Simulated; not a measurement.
# GaIr: one candidate structure, part 2 of 3

Where does GaIr go from the start given, CuPt (L1_1) type (R-3m, No. 166)?

DFT PBE, scalar-relativistic, plane waves, PAW. Earlier steps stand in the parts before.

**3. Coarse relaxation**

Input file input.yaml:

```yaml
crystal:
  lattice:
    - [1.342959135, 0.7753578181, 4.277573541]
    - [-1.342959135, 0.7753578181, 4.277573541]
    - [0.0, -1.5507156361, 4.277573541]
  atoms:
    - { symbol: Ga, position: [0.0, 0.0, 0.0] }
    - { symbol: Ir, position: [0.5, 0.5, 0.5] }
basis:
  ecutwfc: 420
kpoints:
  mp_grid: { grid: [6, 6, 6] }
hamiltonian:
  xc: pbe
scf:
  occupations: { method: gaussian, width: 0.1 }
  lower_state_search: "off"
output:
  forces: true
  stress: true
  eigenvalues: true
relax:
  adjacent_minimum: "off"
  f_tol: 0.04
  max_steps: 70
  cell: { stress_tol: 0.4 }
```

Command:

```console
$ dft run input.yaml --threads 1 --pin off --max-ram 2560MiB --backend cpu --events-out ev --progress --plain --runs-dir out
```

Log:

```text
Warning: RAYON_NUM_THREADS=1 ignored (pool sized by the plan → 1); use --threads N
basis.fft_grid_basis auto: the FFT boxes are laid along the combinations [[1, 0, -1], [0, 1, -1], [0, 0, 1]] of the cell's own vectors, 2.686, 2.686 and 4.550 Å long. The dense box has 18×18×32 points. Along the cell's own vectors, as sized, it would have 32×32×32, 3.16 times as many. Of the 12 symmetry operations that the crystal satisfies within crystal.symmetry.tolerance (time reversal apart; of a slab, those that keep its plane) the dense box along the cell's own vectors carries 12, and the one as laid loses 8 of those. basis.fft_grid_basis: typed keeps the cell's own vectors: state it where this run's energies or levels are differenced outside the engine with another run's, or held beside a run that keeps those vectors.
Engine: dft, aarch64-unknown-linux-gnu
Pseudopotentials: kind: paw
Pseudopotential: Ga, paw, valence charge 13, recommended cutoff 420 eV (normal), Ga.paw
Pseudopotential: Ir, paw, valence charge 17, recommended cutoff 420 eV (normal), Ir.paw
Functional definition: PBE
  parameter kappa = 0.804
  parameter beta = 0.06672455060314922
  exchange = pbe_x(kappa = kappa, mu = beta*pi^2/3)
  correlation = pbe_c(beta = beta)
Crystal: 2 atoms, lattice volume = 26.725 Å³
Basis set: ecut = 420 eV, 537 PW (Γ), FFT grids on a1−a3, a2−a3, a3, exchange–correlation on 36×36×64 points (8 copies of the dense FFT grid, shifted against one another)
Bands: 19, of which v1, the nominal top of the filled ones, is band 15 counted from 1 (14 counted from 0)
Symmetry: 12 space group operations
Space group: R-3m (ITA 166), of the structure as read, at distance tolerance 3.0e-5 Å
k-points: 32 of 216
Non-local potential: Ga, projectors of the file, l = 0: 2, l = 1: 2, l = 2: 3, l = 3: 1
Non-local potential: Ir, projectors of the file, l = 0: 3, l = 1: 2, l = 2: 2, l = 3: 1
PAW form: soft (Blöchl's): semilocal exchange-correlation on the pseudo side does not see the compensation charge
PAW one-centre angular grid: Ga, 590 points (default); XC on 64 Gauss nodes
PAW one-centre angular grid: Ir, 590 points (default); XC on 64 Gauss nodes
Initial density: superposition of atomic densities (neutral atoms: chi_scale 0, normalization atom), corrected by the library's trained network
Initial wavefunctions: pseudopotential atomic-orbital guess
Functional: x = pbe(κ = 0.804, μ = 0.2195149727645171), c = pbe(β = 0.06672455060314922)
SCF iter   1: F=—  HF=-15718.398175 eV  |F-HF|=—  |Δ(HF+E_count)|=         —  Δρ=5.92e-3  dr2=2.01e-2  ethr=1.77e-3  ⟨swp⟩=4.5  Hψ=2442  notcnv=0
preconditioner: auto → none  [insulator: Δε(μ)=0.238 eV  Ē_g=14.797 eV  σ=0.100 eV  W_gap=0.86  n_scr=8 (ndim 8)  ℏωp=33.7 eV  f_vac=0.000  D(μ)=0.83/eV (n_scr^D=2)  ε∞_Penn≈6.2]
SCF iter   2: F=—  HF=-15718.394896 eV  |F-HF|=—  |Δ(HF+E_count)|=   3.28e-3  Δρ=1.59e-3  dr2=4.20e-4  ethr=6.71e-5  ⟨swp⟩=1.1  Hψ=868  notcnv=0
SCF iter   3: F=—  HF=-15718.394988 eV  |F-HF|=—  |Δ(HF+E_count)|=   9.18e-5  Δρ=6.96e-4  dr2=4.78e-5  ethr=1.40e-6  ⟨swp⟩=2.1  Hψ=916  notcnv=0
SCF iter   4: F=—  HF=-15718.395004 eV  |F-HF|=—  |Δ(HF+E_count)|=   1.60e-5  Δρ=2.32e-4  dr2=3.89e-6  ethr=1.59e-7  ⟨swp⟩=2.0  Hψ=912  notcnv=0
SCF iter   5: F=—  HF=-15718.395006 eV  |F-HF|=—  |Δ(HF+E_count)|=   2.53e-6  Δρ=4.97e-5  dr2=1.52e-7  ethr=1.30e-8  ⟨swp⟩=2.0  Hψ=914  notcnv=0
SCF iter   6: F=-15718.395006 eV  HF=-15718.395006 eV  |F-HF|=8.07e-9  |Δ(HF+E_count)|=   2.32e-7  Δρ=7.94e-6  dr2=1.38e-8  ethr=3.33e-10  ⟨swp⟩=5.0  Hψ=2508  notcnv=0
SCF 1 converged in 6 iterations: F = -15718.395006 eV  dr2 = 1.38e-8
relax step   1: F+E_penalty+E_count = -15718.39500632 eV  Δ(F+E_penalty+E_count) = +0.000e0 eV  max|allowed force component| = 1.346e-28 eV/Å  Δτ_max = 0.0000 Å  P = +26.039 GPa  Ω = 26.725 Å³  (6 SCF iters, dr2 threshold 1.00e-7 eV, accepted)
Crystal: 2 atoms, lattice volume = 29.329 Å³
Basis set: ecut = 420 eV, 567 PW (Γ), FFT grids on a1−a3, a2−a3, a3, exchange–correlation on 36×36×64 points (8 copies of the dense FFT grid, shifted against one another)
Initial density: handed on by an earlier stage of this run
Initial wavefunctions: those handed on with the density
iter 1 solved again at ethr=2.26e-4 eV; its pass at ethr=3.10e-3 eV (dr2=6.78e-2 eV) is discarded
SCF iter   1: F=—  HF=-15718.730575 eV  |F-HF|=—  |Δ(HF+E_count)|=         —  Δρ=1.22e-2  dr2=6.83e-2  ethr=2.26e-4  ⟨swp⟩=1.4  Hψ=3945  notcnv=0
preconditioner: auto → none  [metal: Δε(μ)=0.016 eV  Ē_g=14.017 eV  σ=0.100 eV  W_gap=0.09  n_scr=8 (ndim 8)  ℏωp=32.2 eV  f_vac=0.000  D(μ)=2.92/eV (n_scr^D=28)]
SCF iter   2: F=—  HF=-15718.721641 eV  |F-HF|=—  |Δ(HF+E_count)|=   8.93e-3  Δρ=3.92e-3  dr2=4.02e-3  ethr=2.26e-4  ⟨swp⟩=1.0  Hψ=609  notcnv=0
SCF iter   3: F=—  HF=-15718.721349 eV  |F-HF|=—  |Δ(HF+E_count)|=   2.92e-4  Δρ=1.33e-3  dr2=4.26e-4  ethr=1.34e-5  ⟨swp⟩=2.4  Hψ=942  notcnv=0
SCF iter   4: F=—  HF=-15718.721300 eV  |F-HF|=—  |Δ(HF+E_count)|=   4.90e-5  Δρ=3.52e-4  dr2=2.18e-5  ethr=1.42e-6  ⟨swp⟩=2.1  Hψ=849  notcnv=0
SCF iter   5: F=—  HF=-15718.721280 eV  |F-HF|=—  |Δ(HF+E_count)|=   2.00e-5  Δρ=8.20e-5  dr2=1.17e-6  ethr=7.26e-8  ⟨swp⟩=2.4  Hψ=972  notcnv=0
SCF iter   6: F=-15718.721281 eV  HF=-15718.721281 eV  |F-HF|=5.06e-8  |Δ(HF+E_count)|=   4.47e-7  Δρ=2.55e-5  dr2=5.00e-8  ethr=6.67e-10  ⟨swp⟩=6.8  Hψ=3036  notcnv=0
SCF 2 converged in 6 iterations: F = -15718.721281 eV  dr2 = 5.00e-8
relax step   2: F+E_penalty+E_count = -15718.72128085 eV  Δ(F+E_penalty+E_count) = -3.263e-1 eV  max|allowed force component| = 2.524e-29 eV/Å  Δτ_max = 0.0000 Å  P = +0.527 GPa  Ω = 29.329 Å³  energy of the carried Pulay correction = -1.712e-3 eV  (6 SCF iters, dr2 threshold 2.00e-7 eV, accepted)
Crystal: 2 atoms, lattice volume = 29.585 Å³
Basis set: ecut = 420 eV, 583 PW (Γ), FFT grids on a1−a3, a2−a3, a3, exchange–correlation on 36×36×64 points (8 copies of the dense FFT grid, shifted against one another)
iter 1 solved again at ethr=3.98e-5 eV; its pass at ethr=3.10e-3 eV (dr2=1.19e-2 eV) is discarded
SCF iter   1: F=—  HF=-15718.783640 eV  |F-HF|=—  |Δ(HF+E_count)|=         —  Δρ=5.64e-3  dr2=1.20e-2  ethr=3.98e-5  ⟨swp⟩=1.9  Hψ=3950  notcnv=0
preconditioner: auto → Kerker (q_TF=auto, 2.735 Å⁻¹)  [metal: Δε(μ)=0.041 eV  Ē_g=13.995 eV  σ=0.100 eV  W_gap=0.22  n_scr=14 (ndim 8)  ℏωp=32.0 eV  f_vac=0.000  D(μ)=2.83/eV (n_scr^D=28)]
SCF iter   2: F=—  HF=-15718.781903 eV  |F-HF|=—  |Δ(HF+E_count)|=   1.74e-3  Δρ=2.17e-3  dr2=9.80e-4  ethr=3.98e-5  ⟨swp⟩=1.1  Hψ=610  notcnv=0
SCF iter   3: F=—  HF=-15718.781878 eV  |F-HF|=—  |Δ(HF+E_count)|=   2.51e-5  Δρ=9.97e-4  dr2=1.83e-4  ethr=3.27e-6  ⟨swp⟩=2.0  Hψ=955  notcnv=0
SCF iter   4: F=—  HF=-15718.781838 eV  |F-HF|=—  |Δ(HF+E_count)|=   3.97e-5  Δρ=3.71e-4  dr2=5.53e-5  ethr=6.11e-7  ⟨swp⟩=2.0  Hψ=1006  notcnv=0
SCF iter   5: F=—  HF=-15718.781820 eV  |F-HF|=—  |Δ(HF+E_count)|=   1.77e-5  Δρ=1.82e-4  dr2=1.52e-5  ethr=1.84e-7  ⟨swp⟩=2.0  Hψ=768  notcnv=0
SCF iter   6: F=—  HF=-15718.781820 eV  |F-HF|=—  |Δ(HF+E_count)|=   7.24e-7  Δρ=1.35e-4  dr2=7.98e-6  ethr=5.08e-8  ⟨swp⟩=3.0  Hψ=1060  notcnv=0
SCF iter   7: F=—  HF=-15718.781818 eV  |F-HF|=—  |Δ(HF+E_count)|=   1.23e-6  Δρ=5.95e-5  dr2=1.47e-6  ethr=2.66e-8  ⟨swp⟩=1.0  Hψ=608  notcnv=0
SCF iter   8: F=-15718.781818 eV  HF=-15718.781818 eV  |F-HF|=1.10e-7  |Δ(HF+E_count)|=   2.49e-7  Δρ=1.57e-5  dr2=1.04e-7  ethr=6.67e-10  ⟨swp⟩=4.3  Hψ=2854  notcnv=0
SCF 3 converged in 8 iterations: F = -15718.781818 eV  dr2 = 1.04e-7
relax step   3: F+E_penalty+E_count = -15718.78181805 eV  Δ(F+E_penalty+E_count) = -6.054e-2 eV  max|allowed force component| = 1.683e-29 eV/Å  Δτ_max = 0.0000 Å  P = -1.242 GPa  Ω = 29.585 Å³  energy of the carried Pulay correction = -1.946e-3 eV  (8 SCF iters, dr2 threshold 2.00e-7 eV, accepted)
Crystal: 2 atoms, lattice volume = 29.453 Å³
Basis set: ecut = 420 eV, 565 PW (Γ), FFT grids on a1−a3, a2−a3, a3, exchange–correlation on 36×36×64 points (8 copies of the dense FFT grid, shifted against one another)
iter 1 solved again at ethr=3.81e-5 eV; its pass at ethr=3.10e-3 eV (dr2=1.14e-2 eV) is discarded
SCF iter   1: F=—  HF=-15718.814081 eV  |F-HF|=—  |Δ(HF+E_count)|=         —  Δρ=6.55e-3  dr2=1.14e-2  ethr=3.81e-5  ⟨swp⟩=1.7  Hψ=4431  notcnv=0
preconditioner: auto → Kerker (q_TF=auto, 2.737 Å⁻¹)  [metal: Δε(μ)=0.048 eV  Ē_g=14.047 eV  σ=0.100 eV  W_gap=0.27  n_scr=14 (ndim 8)  ℏωp=32.1 eV  f_vac=0.000  D(μ)=2.09/eV (n_scr^D=22)]
SCF iter   2: F=—  HF=-15718.812143 eV  |F-HF|=—  |Δ(HF+E_count)|=   1.94e-3  Δρ=2.96e-3  dr2=1.69e-3  ethr=3.81e-5  ⟨swp⟩=1.0  Hψ=610  notcnv=0
SCF iter   3: F=—  HF=-15718.811938 eV  |F-HF|=—  |Δ(HF+E_count)|=   2.05e-4  Δρ=9.35e-4  dr2=1.70e-4  ethr=5.62e-6  ⟨swp⟩=2.1  Hψ=998  notcnv=0
SCF iter   4: F=—  HF=-15718.811891 eV  |F-HF|=—  |Δ(HF+E_count)|=   4.71e-5  Δρ=3.59e-4  dr2=3.78e-5  ethr=5.68e-7  ⟨swp⟩=2.9  Hψ=1295  notcnv=0
SCF iter   5: F=—  HF=-15718.811877 eV  |F-HF|=—  |Δ(HF+E_count)|=   1.33e-5  Δρ=1.38e-4  dr2=1.16e-5  ethr=1.26e-7  ⟨swp⟩=2.9  Hψ=1189  notcnv=0
SCF iter   6: F=—  HF=-15718.811876 eV  |F-HF|=—  |Δ(HF+E_count)|=   1.27e-6  Δρ=1.01e-4  dr2=3.65e-6  ethr=3.88e-8  ⟨swp⟩=2.1  Hψ=796  notcnv=0
SCF iter   7: F=-15718.811875 eV  HF=-15718.811875 eV  |F-HF|=1.35e-8  |Δ(HF+E_count)|=   7.24e-7  Δρ=1.25e-5  dr2=3.37e-8  ethr=6.67e-10  ⟨swp⟩=5.4  Hψ=3466  notcnv=0
SCF 4 converged in 7 iterations: F = -15718.811875 eV  dr2 = 3.37e-8
relax step   4: F+E_penalty+E_count = -15718.81187540 eV  Δ(F+E_penalty+E_count) = -3.006e-2 eV  max|allowed force component| = 1.998e-29 eV/Å  Δτ_max = 0.0000 Å  P = +0.408 GPa  Ω = 29.453 Å³  energy of the carried Pulay correction = -1.967e-3 eV  (7 SCF iters, dr2 threshold 2.00e-7 eV, accepted)
Crystal: 2 atoms, lattice volume = 29.502 Å³
iter 1 solved again at ethr=7.52e-7 eV; its pass at ethr=3.10e-3 eV (dr2=2.26e-4 eV) is discarded
SCF iter   1: F=—  HF=-15718.812361 eV  |F-HF|=—  |Δ(HF+E_count)|=         —  Δρ=7.06e-4  dr2=1.27e-4  ethr=7.52e-7  ⟨swp⟩=3.0  Hψ=4028  notcnv=0
preconditioner: auto → Kerker (q_TF=auto, 2.736 Å⁻¹)  [metal: Δε(μ)=0.044 eV  Ē_g=14.055 eV  σ=0.100 eV  W_gap=0.24  n_scr=14 (ndim 8)  ℏωp=32.1 eV  f_vac=0.000  D(μ)=2.14/eV (n_scr^D=28)]
SCF iter   2: F=—  HF=-15718.812336 eV  |F-HF|=—  |Δ(HF+E_count)|=   2.49e-5  Δρ=3.07e-4  dr2=1.38e-5  ethr=4.25e-7  ⟨swp⟩=1.2  Hψ=650  notcnv=0
SCF iter   3: F=—  HF=-15718.812335 eV  |F-HF|=—  |Δ(HF+E_count)|=   1.10e-6  Δρ=1.14e-4  dr2=1.61e-6  ethr=4.61e-8  ⟨swp⟩=2.1  Hψ=947  notcnv=0
SCF iter   4: F=—  HF=-15718.812335 eV  |F-HF|=—  |Δ(HF+E_count)|=   4.11e-7  Δρ=4.62e-5  dr2=3.37e-7  ethr=6.67e-10  ⟨swp⟩=7.5  Hψ=3387  notcnv=0
SCF iter   5: F=-15718.812335 eV  HF=-15718.812335 eV  |F-HF|=4.58e-8  |Δ(HF+E_count)|=   2.30e-8  Δρ=1.27e-5  dr2=8.10e-8  ethr=6.67e-10  ⟨swp⟩=4.9  Hψ=2335  notcnv=0
SCF 5 converged in 5 iterations: F = -15718.812335 eV  dr2 = 8.10e-8
relax step   5: F+E_penalty+E_count = -15718.81233458 eV  Δ(F+E_penalty+E_count) = -4.592e-4 eV  max|allowed force component| = 1.683e-29 eV/Å  Δτ_max = 0.0000 Å  P = +0.226 GPa  Ω = 29.502 Å³  energy of the carried Pulay correction = -2.011e-3 eV  (5 SCF iters, dr2 threshold 2.00e-7 eV, accepted)
Basis set: ecut = 420 eV, 565 PW (Γ), FFT grids on a1−a3, a2−a3, a3, exchange–correlation on 40×40×60 points (8 copies of the dense FFT grid, shifted against one another)
Initial wavefunctions: pseudopotential atomic-orbital guess (no wavefunctions were taken with the density)
iter 1 solved again at ethr=9.04e-8 eV; its pass at ethr=3.10e-3 eV (dr2=2.71e-5 eV) is discarded
SCF iter   1: F=—  HF=-15718.813372 eV  |F-HF|=—  |Δ(HF+E_count)|=         —  Δρ=1.82e-3  dr2=2.58e-5  ethr=9.04e-8  ⟨swp⟩=3.0  Hψ=4085  notcnv=0
preconditioner: auto → Kerker (q_TF=auto, 2.736 Å⁻¹)  [metal: Δε(μ)=0.045 eV  Ē_g=14.057 eV  σ=0.100 eV  W_gap=0.25  n_scr=14 (ndim 8)  ℏωp=32.1 eV  f_vac=0.000  D(μ)=2.15/eV (n_scr^D=28)]
SCF iter   2: F=—  HF=-15718.815158 eV  |F-HF|=—  |Δ(HF+E_count)|=   1.79e-3  Δρ=9.26e-4  dr2=6.55e-6  ethr=8.59e-8  ⟨swp⟩=1.2  Hψ=662  notcnv=0
SCF iter   3: F=—  HF=-15718.815770 eV  |F-HF|=—  |Δ(HF+E_count)|=   6.12e-4  Δρ=7.80e-5  dr2=1.97e-7  ethr=2.18e-8  ⟨swp⟩=2.1  Hψ=781  notcnv=0
SCF iter   4: F=—  HF=-15718.815782 eV  |F-HF|=—  |Δ(HF+E_count)|=   1.25e-5  Δρ=8.37e-6  dr2=1.72e-8  ethr=6.57e-10  ⟨swp⟩=2.0  Hψ=938  notcnv=0
SCF iter   5: F=—  HF=-15718.815782 eV  |F-HF|=—  |Δ(HF+E_count)|=   4.88e-9  Δρ=4.41e-6  dr2=1.35e-9  ethr=5.72e-11  ⟨swp⟩=2.6  Hψ=1004  notcnv=0
SCF iter   6: F=-15718.815782 eV  HF=-15718.815782 eV  |F-HF|=1.20e-10  |Δ(HF+E_count)|=   5.44e-9  Δρ=8.47e-7  dr2=2.16e-10  ethr=4.27e-12  ⟨swp⟩=4.0  Hψ=2160  notcnv=0
SCF 6 converged in 6 iterations: F = -15718.815782 eV  dr2 = 2.16e-10
relax step   6: F+E_penalty+E_count = -15718.81578245 eV  Δ(F+E_penalty+E_count) = -3.448e-3 eV  max|allowed force component| = 6.837e-30 eV/Å  Δτ_max = 0.0000 Å  P = +0.440 GPa  Ω = 29.502 Å³  stress off target by 5.01e-1 GPa  SCF on the basis re-selected at this cell (its energy is not comparable with the rows above)  (6 SCF iters)
basis re-selected at this cell: Δ(F+E_penalty+E_count) = -3.448e-3 eV, ΔP = +0.214 GPa vs the last step (what re-selecting the basis moved, of the pressure what is left beyond the Pulay correction that the steps carried, after the strain that the cell walked since its last selection, with what the two solves' SCF thresholds leave and, on support functions, any second-order correction that the steps lacked; it is no measure of the basis error at this ecutwfc). The dense FFT grid was sized anew with the basis: this SCF ran on 20×20×30 points, the steps before it on 18×18×32, so part of this shift can come from that change (see relax.cell in the input reference). This SCF's stress stands 5.01e-1 GPa from its target on what of the cell is left free (relax.cell.stress_tol is 4.00e-1 GPa) and its largest allowed force component is 6.84e-30 eV/Å (relax.f_tol is 4.00e-2 eV/Å): not within both, so this SCF does not close the relaxation
Crystal: 2 atoms, lattice volume = 29.580 Å³
iter 1 solved again at ethr=9.38e-8 eV; its pass at ethr=3.10e-3 eV (dr2=2.81e-5 eV) is discarded
SCF iter   1: F=—  HF=-15718.815857 eV  |F-HF|=—  |Δ(HF+E_count)|=         —  Δρ=2.55e-4  dr2=2.04e-5  ethr=9.38e-8  ⟨swp⟩=2.0  Hψ=3096  notcnv=0
preconditioner: auto → Kerker (q_TF=auto, 2.735 Å⁻¹)  [metal: Δε(μ)=0.038 eV  Ē_g=14.036 eV  σ=0.100 eV  W_gap=0.21  n_scr=14 (ndim 8)  ℏωp=32.0 eV  f_vac=0.000  D(μ)=2.15/eV (n_scr^D=28)]
SCF iter   2: F=—  HF=-15718.815852 eV  |F-HF|=—  |Δ(HF+E_count)|=   5.30e-6  Δρ=9.70e-5  dr2=1.37e-6  ethr=6.82e-8  ⟨swp⟩=2.0  Hψ=733  notcnv=0
SCF iter   3: F=-15718.815852 eV  HF=-15718.815852 eV  |F-HF|=3.98e-8  |Δ(HF+E_count)|=   9.31e-8  Δρ=4.13e-5  dr2=1.72e-7  ethr=6.67e-10  ⟨swp⟩=5.0  Hψ=2661  notcnv=0
SCF 7 converged in 3 iterations: F = -15718.815852 eV  dr2 = 1.72e-7
relax step   7: F+E_penalty+E_count = -15718.81585206 eV  Δ(F+E_penalty+E_count) = -6.961e-5 eV  max|allowed force component| = 2.630e-29 eV/Å  Δτ_max = 0.0000 Å  P = -0.041 GPa  Ω = 29.580 Å³  energy of the carried Pulay correction = -4.355e-5 eV  (3 SCF iters, dr2 threshold 2.00e-7 eV, accepted)
iter 1 solved again at ethr=7.64e-9 eV; its pass at ethr=3.10e-3 eV (dr2=2.29e-6 eV) is discarded
SCF iter   1: F=—  HF=-15718.815835 eV  |F-HF|=—  |Δ(HF+E_count)|=         —  Δρ=2.59e-4  dr2=5.70e-7  ethr=7.64e-9  ⟨swp⟩=3.0  Hψ=4362  notcnv=0
preconditioner: auto → Kerker (q_TF=auto, 2.735 Å⁻¹)  [metal: Δε(μ)=0.039 eV  Ē_g=14.037 eV  σ=0.100 eV  W_gap=0.21  n_scr=14 (ndim 8)  ℏωp=32.0 eV  f_vac=0.000  D(μ)=2.15/eV (n_scr^D=28)]
SCF iter   2: F=—  HF=-15718.815872 eV  |F-HF|=—  |Δ(HF+E_count)|=   3.75e-5  Δρ=1.32e-4  dr2=1.61e-7  ethr=1.90e-9  ⟨swp⟩=2.0  Hψ=768  notcnv=0
SCF iter   3: F=—  HF=-15718.815886 eV  |F-HF|=—  |Δ(HF+E_count)|=   1.33e-5  Δρ=2.12e-5  dr2=1.45e-8  ethr=5.36e-10  ⟨swp⟩=2.0  Hψ=768  notcnv=0
SCF iter   4: F=—  HF=-15718.815886 eV  |F-HF|=—  |Δ(HF+E_count)|=   2.76e-7  Δρ=4.17e-6  dr2=1.48e-9  ethr=4.84e-11  ⟨swp⟩=2.1  Hψ=848  notcnv=0
SCF iter   5: F=-15718.815886 eV  HF=-15718.815886 eV  |F-HF|=1.09e-11  |Δ(HF+E_count)|=   8.44e-9  Δρ=4.62e-7  dr2=4.34e-11  ethr=4.27e-12  ⟨swp⟩=4.0  Hψ=2090  notcnv=0
SCF 8 converged in 5 iterations: F = -15718.815886 eV  dr2 = 4.34e-11
relax step   8: F+E_penalty+E_count = -15718.81588602 eV  Δ(F+E_penalty+E_count) = -3.396e-5 eV  max|allowed force component| = 3.944e-30 eV/Å  Δτ_max = 0.0000 Å  P = -0.044 GPa  Ω = 29.580 Å³  stress off target by 5.65e-2 GPa  SCF on the basis re-selected at this cell (its energy is not comparable with the rows above)  (5 SCF iters)
basis re-selected at this cell: Δ(F+E_penalty+E_count) = -3.396e-5 eV, ΔP = -0.002 GPa vs the last step (what re-selecting the basis moved, of the pressure what is left beyond the Pulay correction that the steps carried, after the strain that the cell walked since its last selection, with what the two solves' SCF thresholds leave and, on support functions, any second-order correction that the steps lacked; it is no measure of the basis error at this ecutwfc). This SCF's stress stands 5.65e-2 GPa from its target on what of the cell is left free (relax.cell.stress_tol is 4.00e-1 GPa) and its largest allowed force component is 3.94e-30 eV/Å (relax.f_tol is 4.00e-2 eV/Å): within both
SCF converged after 5 iterations
Free energy (F): -15718.815886 eV
Harris-Foulkes:  -15718.815886 eV  (|F-HF|=1.09e-11)
Internal energy: -15718.805140 eV  (E = F + TS)
E sigma→0 (E₀):  -15718.810513 eV
Entropy (-TS):   -0.010746 eV (-5.373 meV/atom)
Fermi energy:    18.321808 eV
--- Per-component energies (eV) ---
  E_band       = -115.663163
  E_kinetic    = 741.386595
  E_local      = -2797.654131  (includes V_loc(G=0)·N_el)
  E_nonlocal   = 498.480026
  E_hartree    = 1222.989980
  E_xc         = -337.573347
  E_vxc        = -358.845581  (∫ρ·V_xc dr)
  E_paw        = -11213.449514  (= ΣΔE_a)
  E_vpaw       = -645.010232  (= ΣTr[D̂ρ^β])
  E_aug_tail   = -0.000062  (compensation charges beyond the density's cutoff)
  E_ewald      = -3832.984689
  E_smearing   = -0.010746  (= −TS)
  E_closure    = -0.000000  (closes the sum)
  Σ components = -15718.815886   (vs F -15718.815886, Δ=0.00e0)
--- Forces (eV/Å), atoms counted from 1 ---
  atom   1  Ga     0.00000000     0.00000000    -0.00000000
  atom   2  Ir    -0.00000000     0.00000000     0.00000000
  max |Σ_I F_I| component: 7.89e-30 eV/Å
--- Stress (GPa, compression-positive) ---
       -0.056464       0.000000       0.000000
        0.000000      -0.056464       0.000000
       -0.000000       0.000000      -0.018173
  P = ⅓ Tr σ = -0.0437 GPa (-0.437 kbar)
--- Band table (eV; the first three rows and the last of 32) ---
  k-point 0: bands = ["-73.3713", "-30.2628", "-30.1712", "-30.1712", "3.5251", "3.5324", "3.5324", "3.7143", "3.7143", "6.7393", "13.2810", "15.9549", "15.9549", "17.1355", "17.6393", "17.6393", "23.5329", "29.1561", "29.1561"]
  k-point 1: bands = ["-73.3674", "-30.2537", "-30.2430", "-30.1890", "3.5038", "3.5884", "3.5951", "3.6784", "3.7133", "7.5060", "13.7880", "15.2192", "15.6676", "16.5964", "17.2992", "19.6326", "23.7353", "26.0091", "28.7378"]
  k-point 2: bands = ["-73.3595", "-30.3846", "-30.2354", "-30.2242", "3.4462", "3.6083", "3.6952", "3.7044", "3.7402", "9.6385", "13.3752", "14.5037", "15.7250", "16.6504", "18.1843", "19.8498", "23.1522", "25.6982", "28.1703"]
  k-point 31: bands = ["-73.3713", "-30.2674", "-30.1715", "-30.1715", "3.5480", "3.5480", "3.5570", "3.7413", "3.7413", "8.9855", "10.1871", "15.2797", "15.7910", "15.7910", "17.5522", "17.5522", "29.6314", "31.2692", "31.2692"]
--- Relaxed structure (6 steps of the walk, 6 accepted, 2 SCFs on fresh bases) ---
  F+E_penalty+E_count = -15718.81588602 eV   max|allowed force component| = 3.944e-30 eV/Å   (the final SCF, on the basis selected at the relaxed cell)
  cell:  # Å, volume = 29.5802 Å³
    - [1.4599244328567778, 0.8428877643219822, 4.006362629020786]
    - [-1.4599244328567778, 0.8428877643219822, 4.006362629020786]
    - [-1.6865069597934867e-34, -1.685775528597134, 4.0063626290306384]
  atoms:
    - { symbol: Ga, position: [2.2515418347744815e-34, 2.4009266502290686e-34, 2.3262342425767814e-34] }
    - { symbol: Ir, position: [0.49999999999999994, 0.49999999999999994, 0.5000000000000001] }
```

Run time: 12 s. Hardware: 1 thread of Arm Neoverse V1, shared host; peak memory 0.3 GiB.

Step by step:

```csv
step,energy from step 1 (eV/cell),largest force component (eV/Å),pressure (GPa),volume (Å³)
1,0.0000,0.0000,26.04,26.72
2,-0.3263,0.0000,0.53,29.33
3,-0.3868,0.0000,-1.24,29.59
4,-0.4169,0.0000,0.41,29.45
5,-0.4173,0.0000,0.23,29.50
6,-0.4208,0.0000,0.44,29.50
7,-0.4208,0.0000,-0.04,29.58
8,-0.4209,0.0000,-0.04,29.58
```

Step 1 is the start. Steps 6, 8 each repeat the geometry before them on a plane-wave basis chosen anew, so the energy can jump there without any move.

Lengths and angles in the start's conventional setting:

|  | before | after | change |
| --- | --- | --- | --- |
| a (Å) | 2.686 | 2.920 | +8.7 % |
| b (Å) | 2.686 | 2.920 | +8.7 % |
| c (Å) | 12.833 | 12.019 | -6.3 % |
| volume (Å³/atom) | 13.36 | 14.79 | +10.7 % |
| shortest distance (Å) | 2.642 | 2.618 | -0.9 % |
| space group (0.01 Å) | R-3m | R-3m | same |

The run keeps the 12 symmetry operations of the start, so it could not have lowered the symmetry.

(Part 2 of 3 ends here.)
